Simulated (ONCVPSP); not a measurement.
# An ONCV potential for carbon, from input to tests

Aim: build the potential from the settings below, then test how well it stands in for the atom: other configurations, scattering, ghost states and the plane-wave cutoff that it needs.

Program: ONCVPSP 4.0.1.1 (patched build). Reference atom: PBE, scalar-relativistic, spherical and spin-unpolarised. All values are calculated.

### 1 The design

The settings as typed:

```json
{"element": "carbon (C, Z = 6)", "type": "optimised norm-conserving Vanderbilt (ONCV)", "frozen core": "[He]", "valence charge": "4", "reference configuration": "2s1.75 2p2.25", "partial waves": "2s: rc 1.35 bohr, ncon 5, nbas 10, qcut 5.6 1/bohr, 1 projector; 2p: rc 1.50 bohr, ncon 4, nbas 9, qcut 4.7 1/bohr, 2 projectors, debl 3.5 Ha; d scattering state at 0.43 Ha: rc 1.40 bohr, ncon 4, nbas 9, qcut 6.9 1/bohr, 2 projectors, debl 3.1 Ha", "local potential": "polynomial inside 1.00 bohr (lpopt 5, dvloc0 4 Ha)", "core correction": "Teter function, fcfact 3.5, rcfact 1.8"}
```

An earlier all-electron run gives the scale for the radii.

All-electron outer shells of the reference configuration (PBE, scalar-relativistic, ld1.x):

```json
{"shell": "1s", "level (eV)": "-273.63", "outermost node (bohr)": "–", "outermost maximum (bohr)": "0.17"}
{"shell": "2s", "level (eV)": "-13.87", "outermost node (bohr)": "0.38", "outermost maximum (bohr)": "1.22"}
{"shell": "2p", "level (eV)": "-5.40", "outermost node (bohr)": "–", "outermost maximum (bohr)": "1.20"}
```

### 2 The generation run

Input file C.dat:

```
# ATOM AND REFERENCE CONFIGURATION
# atsym  z   nc   nv     iexc    psfile
  C 6.00    1    2        4      upf
#
#   n    l    f
    1    0    2.00
    2    0    1.75
    2    1    2.25
#
# PSEUDOPOTENTIAL AND OPTIMIZATION
# lmax
    2
#
#   l,   rc,      ep,       ncon, nbas, qcut
    0    1.35    0.00    5   10    5.60
    1    1.50    0.00    4    9    4.70
    2    1.40    0.43    4    9    6.90
#
# LOCAL POTENTIAL
# lloc, lpopt,  rc(5),   dvloc0
    4    5    1.00    4.00
#
# VANDERBILT-KLEINMAN-BYLANDER PROJECTORs
# l, nproj, debl
    0    1    3.40
    1    2    3.50
    2    2    3.10
#
# MODEL CORE CHARGE
# icmod, fcfact, rcfact
    3    3.50    1.80
#
# LOG DERIVATIVE ANALYSIS
# epsh1, epsh2, depsh
   -2.00    5.00    0.02
#
# OUTPUT GRID
# rlmax, drl
    6.00    0.01
#
# TEST CONFIGURATIONS
# ncnf
    4
# nvcnf
#   n    l    f
    2
    2    0    2.00
    2    1    2.00
#
    2
    2    0    2.00
    2    1    1.00
#
    2
    2    0    2.00
    2    1    0.00
#
    2
    2    0    1.00
    2    1    2.00
#
```

Run with:

```console
$ oncvpsp.x < C.dat > C.out
```

The output, C.out (without the consistency checks and plot data):

```text
ONCVPSP  (Optimized Norm-Conservinng Vanderbilt PSeudopotential)
scalar-relativistic version 4.0.1.1, modified

#   n    l    f        energy (Ha)
    1    0    2.00    -1.0055784E+01
    2    0    1.75    -5.0969697E-01
    2    1    2.25    -1.9835194E-01

Reference configufation results
  iterations    25
  all-electron total energy (Ha)   -3.76870049D+01

Begin loop to  construct optimized pseudo wave functions
and semi-local pseudopoentials for all angular momenta

Calculating optimized projector #   1

 for l=   0

    Fraction of norm inside rc  0.436679
    Optimizing pswf for qcut=   5.61 a_B^-1,  ecut=  15.71 Ha
    Residual kinetic energy error=  9.10D-04 Ha

    Energy error per electron        Cutoff
         Ha          eV             Ha
         0.01000     0.27211        9.34
         0.00100     0.02721       15.50
         0.00010     0.00272       97.12
         0.00001     0.00027      159.45

   Wellstate for l =  1  n =  4
     eigenvalue =   3.3016
     asymptotic potential =   3.8016
     half-point radius =  2.7658

Calculating optimized projector #   1

 for l=   1

    Fraction of norm inside rc  0.464023
    Optimizing pswf for qcut=   4.70 a_B^-1,  ecut=  11.04 Ha
    Residual kinetic energy error=  1.07D-02 Ha

    Energy error per electron        Cutoff
         Ha          eV             Ha
         0.01000     0.27211       11.30
         0.00100     0.02721       71.16
         0.00010     0.00272      119.32
         0.00001     0.00027      153.42

Calculating optimized projector #   2

 for l=   1

    Fraction of norm inside rc  0.150249
    Optimizing pswf for qcut=   4.70 a_B^-1,  ecut=  11.04 Ha
    Residual kinetic energy error=  9.88D-02 Ha

    Energy error per electron        Cutoff
         Ha          eV             Ha
         0.01000     0.27211       18.02
         0.00100     0.02721       84.38
         0.00010     0.00272      146.94
         0.00001     0.00027      163.70

   Wellstate for l =  2  n =  3
     eigenvalue =   0.4300
     asymptotic potential =   0.9300
     half-point radius =  5.0389

   Wellstate for l =  2  n =  5
     eigenvalue =   3.5300
     asymptotic potential =   4.0300
     half-point radius =  3.4159

Calculating optimized projector #   1

 for l=   2

    Fraction of norm inside rc  0.018773
    Optimizing pswf for qcut=   6.90 a_B^-1,  ecut=  23.82 Ha
    Residual kinetic energy error=  1.85D-06 Ha

    Energy error per electron        Cutoff
         Ha          eV             Ha
         0.01000     0.27211        2.75
         0.00100     0.02721        7.10
         0.00010     0.00272       13.33
         0.00001     0.00027       19.46

Calculating optimized projector #   2

 for l=   2

    Fraction of norm inside rc  0.129880
    Optimizing pswf for qcut=   6.90 a_B^-1,  ecut=  23.82 Ha
    Residual kinetic energy error=  2.21D-04 Ha

    Energy error per electron        Cutoff
         Ha          eV             Ha
         0.01000     0.27211       12.55
         0.00100     0.02721       19.70
         0.00010     0.00272       26.23
         0.00001     0.00027       61.26

Construct Vanderbilt / Kleinmman-Bylander projectors

B matrix Hermiticity error, ll=   1
   1   2   -8.8382E-05

  Orthonormal projector coefficients -5.4704E+00 -2.4845E+00

B matrix Hermiticity error, ll=   2
   1   2   -2.4658E-05

  Orthonormal projector coefficients -2.5908E+00 -7.2185E-01

Model core correction analysis
  based on d2Exc/dn_idn_j

d2excae - all-electron derivatives

   -5.089607D-02   -4.282032D-02
   -4.282461D-02   -3.963998D-02

d2excps - pseudofunction derivatives with no core correction

   -5.048328D-02   -4.472831D-02
   -4.473123D-02   -4.223879D-02

rms 2nd derivative error    1.884136E-03

rmatch, rhocmatch    0.5715    2.4569

Teter function model core charge with specified parameters

d2excps - pseudofunction derivatives with core correction

   -4.784034D-02   -4.268896D-02
   -4.269176D-02   -4.004180D-02

rms 2nd derivative error    1.543847E-03

Pseudoatom total energy   -5.308029

Diagnostic tests using Vanderbilt-Kleinman-Bylander pseudopotentials
  1 or more projectors used as specified by nproj input data

   l    rcore       rmatch      e in        delta e   norm test  slope test

   0   1.3524621   1.3935258  -0.5096970  -0.0000047   0.9999989   1.0000194

   1   1.5062212   1.5519534  -0.1983519  -0.0000016   1.0000137   1.0000248
   1   1.5062212   1.5519534   3.3016481   0.0000558   1.0000724   1.0000724

   2   1.4018870   1.4444513   0.4300000   0.0000122   1.0000410   1.0000410
   2   1.4018870   1.4444513   3.5300000   0.0000233   1.0001566   1.0001566

 Testing for bound ghosts
   n   l    E NL Schr. Eq   E Basis Diag.   E Cutoff

   1   0       -0.509702       -0.498533    189.88

   2   1       -0.198354       -0.182990    173.65

 Testing for highly-localized positive-energy ghosts
       l    <radius>/rc     E Basis Diag.   E Cutoff

Test configuration 0

   n   l     f        eae           eps        diff
   1   0  2.0000  -10.05578387
   2   0  1.7500   -0.50969697   -0.50970172   -4.75D-06
   2   1  2.2500   -0.19835194   -0.19835354   -1.60D-06

    Total energies and differences
      AE_ref= -3.76870049D+01  AE_tst= -3.76870049D+01  dif=  0.00D+00
      PS_ref= -5.30802938D+00  PS_tst= -5.30802938D+00  dif= -4.44D-15
      PSP excitation error=  4.44D-15

Test configuration 1

   n   l     f        eae           eps        diff
   1   0  2.0000  -10.04653975
   2   0  2.0000   -0.50533470   -0.50522518    1.10D-04
   2   1  2.0000   -0.19423794   -0.19406816    1.70D-04

    Total energies and differences
      AE_ref= -3.76870049D+01  AE_tst= -3.77648101D+01  dif= -7.78D-02
      PS_ref= -5.30802938D+00  PS_tst= -5.38584310D+00  dif= -7.78D-02
      PSP excitation error=  8.54D-06

Test configuration 2

   n   l     f        eae           eps        diff
   1   0  2.0000  -10.59828850
   2   0  2.0000   -0.94660504   -0.94511190    1.49D-03
   2   1  1.0000   -0.62491307   -0.62132768    3.59D-03

    Total energies and differences
      AE_ref= -3.76870049D+01  AE_tst= -3.73656641D+01  dif=  3.21D-01
      PS_ref= -5.30802938D+00  PS_tst= -4.98806905D+00  dif=  3.20D-01
      PSP excitation error=  1.38D-03

Test configuration 3

   n   l     f        eae           eps        diff
   1   0  2.0000  -11.33875003
   2   0  2.0000   -1.48389780   -1.47575018    8.15D-03

    Total energies and differences
      AE_ref= -3.76870049D+01  AE_tst= -3.64779494D+01  dif=  1.21D+00
      PS_ref= -5.30802938D+00  PS_tst= -4.10945737D+00  dif=  1.20D+00
      PSP excitation error=  1.05D-02

Test configuration 4

   n   l     f        eae           eps        diff
   1   0  2.0000  -10.60870300
   2   0  1.0000   -0.95003774   -0.95112915   -1.09D-03
   2   1  2.0000   -0.62834533   -0.62814123    2.04D-04

    Total energies and differences
      AE_ref= -3.76870049D+01  AE_tst= -3.70439636D+01  dif=  6.43D-01
      PS_ref= -5.30802938D+00  PS_tst= -4.66468173D+00  dif=  6.43D-01
      PSP excitation error= -3.06D-04
```

It took 4.6 s on 1 thread of Neoverse-N1, shared host.

All-electron and pseudo partial waves u(r) = r·R(r), from the program's wave files:

```csv
r (bohr),2p AE,2p PS,2s AE,2s PS
0.075,0.0287,0.0107,-0.2933,0.0477
0.150,0.0932,0.0411,-0.3487,0.0981
0.225,0.1726,0.0876,-0.2801,0.1519
0.300,0.2553,0.1473,-0.1526,0.2086
0.375,0.3347,0.2187,-0.0032,0.2685
0.450,0.4075,0.2996,0.1474,0.3327
0.525,0.4719,0.3854,0.2877,0.4012
0.600,0.5275,0.4689,0.4122,0.4710
0.675,0.5749,0.5444,0.5189,0.5387
0.750,0.6145,0.6096,0.6076,0.6025
0.825,0.6465,0.6653,0.6788,0.6623
0.900,0.6712,0.7113,0.7336,0.7169
0.975,0.6892,0.7443,0.7735,0.7626
1.050,0.7012,0.7596,0.8002,0.7955
1.125,0.7080,0.7568,0.8155,0.8143
1.200,0.7101,0.7412,0.8211,0.8209
1.275,0.7084,0.7224,0.8186,0.8186
1.350,0.7032,0.7069,0.8094,0.8094
1.425,0.6952,0.6955,0.7948,0.7948
1.500,0.6849,0.6849,0.7759,0.7759
1.575,0.6726,0.6726,0.7536,0.7536
1.650,0.6588,0.6588,0.7288,0.7288
1.725,0.6437,0.6437,0.7021,0.7021
1.800,0.6277,0.6277,0.6742,0.6742
1.875,0.6109,0.6109,0.6455,0.6455
1.950,0.5936,0.5936,0.6164,0.6165
```

Densities times 4π (e/bohr³); a dash where the program caps the true core:

```csv
r (bohr),pseudo valence,true core,model core
0.075,0.7536,–,8.455
0.225,1.138,–,7.387
0.375,1.662,–,5.618
0.525,2.234,4.056,3.691
0.675,2.578,0.8198,2.067
0.825,2.591,0.1711,0.9651
0.975,2.382,0.03647,0.362
1.125,1.935,0.007916,0.102
1.275,1.444,0.001745,0.01863
1.425,1.081,0.000388,0.001325
1.575,0.8111,8.732e-05,2.822e-05
1.725,0.6033,1.979e-05,0.0001803
1.875,0.4463,4.495e-06,6.495e-05
```

### 3 The configuration tests of the same run

The tests as a table, with energies relative to 2s1.75 2p2.25.

```csv
valence configuration,charge,ΔE all-electron (eV),error AE − PS (meV)
2s2 2p2,0,-2.117,+0.2
2s2 2p1,+1,8.744,+38
2s2 2p0,+2,32.901,+286
2s1 2p2,+1,17.498,-8.3
```

### 4 Logarithmic derivatives

Taken from the files of the generation run. The phase is arctan(r·R′/R) of the radial function R, unwrapped, with energies in Ha. A pole is an energy at which the radial function vanishes at the test radius. The pseudo phase is shifted by a multiple of π to meet the all-electron one at the reference energy. Levels narrower than the energy grid can be missing from the poles. The last column is the largest difference on the grid between −0.5 and +0.5 Ha.

| channel | radius (bohr) | reference (Ha) | poles AE | poles PS | window around the reference with phases within 0.05 rad (Ha) | largest difference near zero (rad) |
| --- | --- | --- | --- | --- | --- | --- |
| s | 1.37 | -0.51 | 1.95 | 1.83 | below 3.1 | 0.002 |
| p | 1.52 | -0.20 | 1.06 | 1.07 | the whole range | 0.000 |
| d | 1.42 | 0.43 | none | none | the whole range | 0.000 |

Phases (rad) along the scan:

```csv
E (Ha),s AE,s PS,d AE,d PS
-1.98,0.568,0.562,1.167,1.167
-1.62,0.264,0.257,1.133,1.133
-1.26,-0.151,-0.155,1.091,1.091
-0.90,-0.575,-0.576,1.038,1.038
-0.54,-0.895,-0.895,0.968,0.968
-0.18,-1.107,-1.108,0.873,0.873
0.18,-1.249,-1.251,0.741,0.741
0.54,-1.349,-1.352,0.551,0.551
0.90,-1.423,-1.429,0.279,0.279
1.26,-1.482,-1.490,-0.075,-0.075
1.62,-1.531,-1.542,-0.446,-0.446
1.98,-1.574,-1.590,-0.752,-0.752
2.34,-1.613,-1.636,-0.972,-0.972
2.70,-1.651,-1.684,-1.124,-1.124
3.06,-1.690,-1.738,-1.233,-1.233
3.42,-1.731,-1.804,-1.313,-1.313
3.78,-1.777,-1.893,-1.376,-1.376
4.14,-1.832,-2.029,-1.426,-1.426
4.50,-1.902,-2.272,-1.468,-1.468
4.86,-1.996,-2.757,-1.505,-1.505
```

### 5 Convergence and ghost test

From the same output: the cutoffs (Ha) at which the residual kinetic energy of the hardest occupied pseudo-wave falls to 1 and 0.1 mHa per electron are 71 Ha and 119 Ha.

The program's own ghost test: no bound ghost flagged; no localised positive-energy state flagged.

Cutoff (Ha) at which the first wave of each channel reaches a given error (Ha per electron):

```csv
error,s,p,d
1.0e-02,9.3,11.3,2.7
3.2e-03,12.6,23.2,4.6
1.0e-03,15.5,71.2,7.1
3.2e-04,31.5,109.4,10.1
1.0e-04,97.1,119.3,13.3
3.2e-05,146.3,126.9,16.5
1.0e-05,159.4,153.4,19.5
```

### 6 What came out

```
                                                quantity                  value
  cutoffs for 1 and 0.1 mHa per electron, occupied waves       71 Ha and 119 Ha
                                            bound ghosts             none found
                                          GHOST(+) flags     none at low energy
                            largest test error (AE − PS)  +286 meV, for 2s2 2p0
largest phase difference near zero energy, channels read              0.002 rad
 rms error of d²Exc/dn², without and with the model core      1.88 and 1.54 mHa
```

What this shows: By total energies transferability is poor: the largest error is 286 meV on 32.9 eV, for 2s2 2p0. The potential is very hard: the looser tolerance needs 71 Ha. At the looser tolerance the 2p wave is the slowest; 2s needs 16 Ha. No bound ghost shows below the valence levels. Near zero energy the phases of the channels with partial waves agree within 0.002 rad. These are tests on the free atom; a crystal test is still owed.
